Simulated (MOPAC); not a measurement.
# C5H10O2 (isopropyl acetate) at PM6-DH2X

What is the vertical ionisation energy of C5H10O2 (isopropyl acetate) at PM6-DH2X? 

Program for the calculation: MOPAC 23.2.5.

3 further runs of the same task are left out: 2 that didn't finish, 1 set aside as unsound or not needed.

## 1. The system as given

The species is C5H10O2 (17 atoms), meant as a singlet with charge 0. As SMILES, `CC(=O)OC(C)C`. The shape was relaxed beforehand at PM6-DH2X. This is one conformer, not always the lowest.

Bond lengths: C1–C2 1.490 Å, C2–O3 1.210 Å, C2–O4 1.372 Å, O4–C5 1.481 Å, C5–C6 1.519 Å, C5–C7 1.519 Å, C1–H8 1.101 Å, C1–H9 1.101 Å, C1–H10 1.101 Å, C5–H11 1.113 Å, C6–H12 1.097 Å, C6–H13 1.099 Å, C6–H14 1.095 Å, C7–H15 1.098 Å, C7–H16 1.095 Å, C7–H17 1.098 Å. Some angles: C1–C2–O3 128.7°, C1–C2–O4 109.2°, O3–C2–O4 122.1°, C2–O4–C5 118.4°, O4–C5–C6 107.6°, O4–C5–C7 102.6°, C6–C5–C7 114.2°, C2–C1–H8 112.3°, C2–C1–H9 110.7°, C2–C1–H10 110.7°.

## 2. Vibrational wavenumbers at PM6-DH2X

Input file run.mop:

```
PM6-DH2X FORCE THERMO(298,398,100) AUX(PRECISION=6) THREADS=1
C5H10O2 charge 0

C 2.223213 1 0.267911 1 1.620497 1
C 1.419251 1 -0.409257 1 0.564493 1
O 1.747770 1 -1.306432 1 -0.177924 1
O 0.162749 1 0.139678 1 0.533519 1
C -0.807212 1 -0.375337 1 -0.459982 1
C -0.533688 1 0.328830 1 -1.777975 1
C -2.144708 1 -0.024045 1 0.169251 1
H 1.646882 1 1.039954 1 2.154426 1
H 2.583532 1 -0.460684 1 2.363250 1
H 3.110862 1 0.751198 1 1.183545 1
H -0.648706 1 -1.474635 1 -0.537923 1
H -0.503795 1 1.418730 1 -1.655893 1
H 0.436597 1 0.021383 1 -2.193814 1
H -1.300588 1 0.097848 1 -2.525330 1
H -2.266064 1 -0.515414 1 1.143292 1
H -2.979519 1 -0.327190 1 -0.471969 1
H -2.232123 1 1.056119 1 0.348798 1
```

Run with:

```bash
$ mopac run.mop
```

run.out (excerpt; [...] marks lines left out):

```text
MOPAC v23.2.5
PM6-DH2X CALCULATION RESULTS
[...]
           Empirical Formula: C5 H10 O2  =    17 atoms
      MOLECULAR POINT GROUP   :   C1
[...]
 DIPOLE           X         Y         Z       TOTAL
 POINT-CHG.    -0.639    -2.034    -0.052     2.133
 HYBRID        -0.085    -0.060    -0.124     0.162
 SUM           -0.724    -2.094    -0.175     2.223
          GRADIENT NORM =   0.00803
[...]
          ZERO POINT ENERGY      82.579 KCAL/MOL
[...]
 FREQUENCY            28.97         C  5 -- C  6         +15.2% (999.0%)      0.0%
[...]
 FREQUENCY            73.28         C  1 -- H 10         +32.7% (715.1%)      1.2%
[...]
 FREQUENCY          2703.62         C  6 -- H 12         +27.8% ( 54.1%)     98.5%
[...]
 FREQUENCY          2782.02         C  1 -- H  8         +33.3% ( 55.5%)     95.2%
[...]
 FREQUENCY          2788.29         C  6 -- H 14         +21.9% ( 45.0%)     96.1%
[...]
 FREQUENCY          2792.56         C  7 -- H 17         +20.9% ( 44.0%)     95.6%
[...]
   TEMP. (K)   PARTITION FUNCTION   H.O.F.    ENTHALPY  HEAT CAPACITY ENTROPY
                                   KCAL/MOL   CAL/MOLE    CAL/K/MOL  CAL/K/MOL
 298.00  VIB.     0.1467D+04                  4112.5377    25.4509    28.2894
         ROT.     0.2567D+06                   888.2803     2.9808    27.7328
         INT.     0.3766D+09                  5000.8180    28.4317    56.0222
         TRA.     0.9979D+27                  1480.4672     4.9680    39.7787
         TOT.                     -115.002    6481.2851    33.3997    95.8008
 298.00  VIB.     0.1467D+04                  4112.5377    25.4509    28.2894
         ROT.     0.2567D+06                   888.2803     2.9808    27.7328
[...]
           FORCE CONSTANT IN CARTESIAN COORDINATES (Millidynes/A)
    ATOM   CHEMICAL       X               Y               Z
   NUMBER   SYMBOL  FORCE CONSTANT  FORCE CONSTANT  FORCE CONSTANT
      1       C        7.497162        6.576456        6.028477
      2       C       11.864379       11.674873        2.792555
      3       O        5.740679        8.924290        0.372389
      4       O        5.906619        6.681393        0.888282
      5       C        5.970399        7.830319        7.689869
      6       C        6.579033        6.406042        7.120779
      7       C        6.514932        7.083682        6.499440
      8       H        1.286198        3.532822        0.513507
      9       H        1.154546        1.354847        2.733939
     10       H        1.151555        1.226762        2.862258
[...]
 * JOB ENDED NORMALLY *
[...]
```

It took 0.26 s on 1 thread of Intel Xeon 6975P-C (Granite Rapids), shared host.

## 3. The doublet cation: a single-point energy at PM6-DH2X

Input file job.mop:

```
pm6-dh2x doublet 1scf disp charge=1 aux(precision=6) threads=1
C5H10O2

C 2.223213 1 0.267911 1 1.620497 1
C 1.419251 1 -0.409257 1 0.564493 1
O 1.747770 1 -1.306432 1 -0.177924 1
O 0.162749 1 0.139678 1 0.533519 1
C -0.807212 1 -0.375337 1 -0.459982 1
C -0.533688 1 0.328830 1 -1.777975 1
C -2.144708 1 -0.024045 1 0.169251 1
H 1.646882 1 1.039954 1 2.154426 1
H 2.583532 1 -0.460684 1 2.363250 1
H 3.110862 1 0.751198 1 1.183545 1
H -0.648706 1 -1.474635 1 -0.537923 1
H -0.503795 1 1.418730 1 -1.655893 1
H 0.436597 1 0.021383 1 -2.193814 1
H -1.300588 1 0.097848 1 -2.525330 1
H -2.266064 1 -0.515414 1 1.143292 1
H -2.979519 1 -0.327190 1 -0.471969 1
H -2.232123 1 1.056119 1 0.348798 1
```

Run with:

```bash
$ mopac job.mop
```

job.out (excerpt; [...] marks lines left out):

```text
MOPAC v23.2.5
PM6-DH2X CALCULATION RESULTS
[...]
           Empirical Formula: C5 H10 O2  =    17 atoms
      MOLECULAR POINT GROUP   :   C1
[...]
     SCF FIELD WAS ACHIEVED
[...]
                              SUM =        120.73199 KCAL/MOL = FINAL HEAT OF FORMATION
          TOTAL ENERGY            =      -1322.25823 EV
          ELECTRONIC ENERGY       =      -5618.44141 EV
          CORE-CORE REPULSION     =       4296.18318 EV
          COSMO AREA              =        149.31 SQUARE ANGSTROMS
          COSMO VOLUME            =        138.90 CUBIC ANGSTROMS
          IONIZATION POTENTIAL    =         16.385775 EV
          ALPHA SOMO LUMO (EV)    =        -16.465 -5.960
          BETA  SOMO LUMO (EV)    =        -16.386 -9.545
          NO. OF ALPHA ELECTRONS  =         21
          NO. OF BETA  ELECTRONS  =         20
          MOLECULAR WEIGHT        =        102.1328         POINT GROUP:  C1
[...]
              NET ATOMIC CHARGES AND DIPOLE CONTRIBUTIONS
  ATOM NO.   TYPE          CHARGE      No. of ELECS.   s-Pop       p-Pop
    1          C          -0.484193        4.4842     1.10127     3.38293
    2          C           0.459668        3.5403     1.12967     2.41066
    3          O           0.120061        5.8799     1.87998     3.99996
    4          O          -0.247305        6.2473     1.86919     4.37811
    5          C           0.196747        3.8033     1.11929     2.68396
    6          C          -0.555082        4.5551     1.09625     3.45883
    7          C          -0.517685        4.5177     1.09243     3.42526
    8          H           0.248234        0.7518     0.75177
    9          H           0.235910        0.7641     0.76409
   10          H           0.236584        0.7634     0.76342
   11          H           0.128119        0.8719     0.87188
   12          H           0.199287        0.8007     0.80071
[...]
 DIPOLE           X         Y         Z       TOTAL
 POINT-CHG.     2.748    -0.353     1.487     3.144
 HYBRID         0.054    -0.195    -0.276     0.343
 SUM            2.801    -0.548     1.210     3.101
[...]
                    (S**2)  =    0.784685
[...]
 * JOB ENDED NORMALLY *
[...]
```

It took 0.22 s on 1 thread of Intel Xeon 6975P-C (Granite Rapids), shared host.

## 4. Results

Level: PM6-DH2X.

```
                                          quantity            value
                run 2, PM6-DH2X: heat of formation  -115.0 kcal/mol
       run 2, PM6-DH2X: lowest harmonic wavenumber          29 cm⁻¹
      run 2, PM6-DH2X: highest harmonic wavenumber        2793 cm⁻¹
                run 2, PM6-DH2X: zero-point energy     345.5 kJ/mol
                      doublet cation: total energy     -48.59209 Eh
        doublet cation: HOMO energy (over α and β)        -16.39 eV
        doublet cation: LUMO energy (over α and β)         -9.54 eV
                 doublet cation: dispersion energy     -4.80 kJ/mol
                 doublet cation: heat of formation   120.7 kcal/mol
                              doublet cation: ⟨S²⟩            0.785
vertical ionisation energy (to the doublet cation)        10.222 eV
```

Removing an electron at fixed nuclei costs 10.22 eV (986 kJ/mol). All 45 modes (run 2, PM6-DH2X) are real, though the softest (29 cm⁻¹) is within numerical noise.
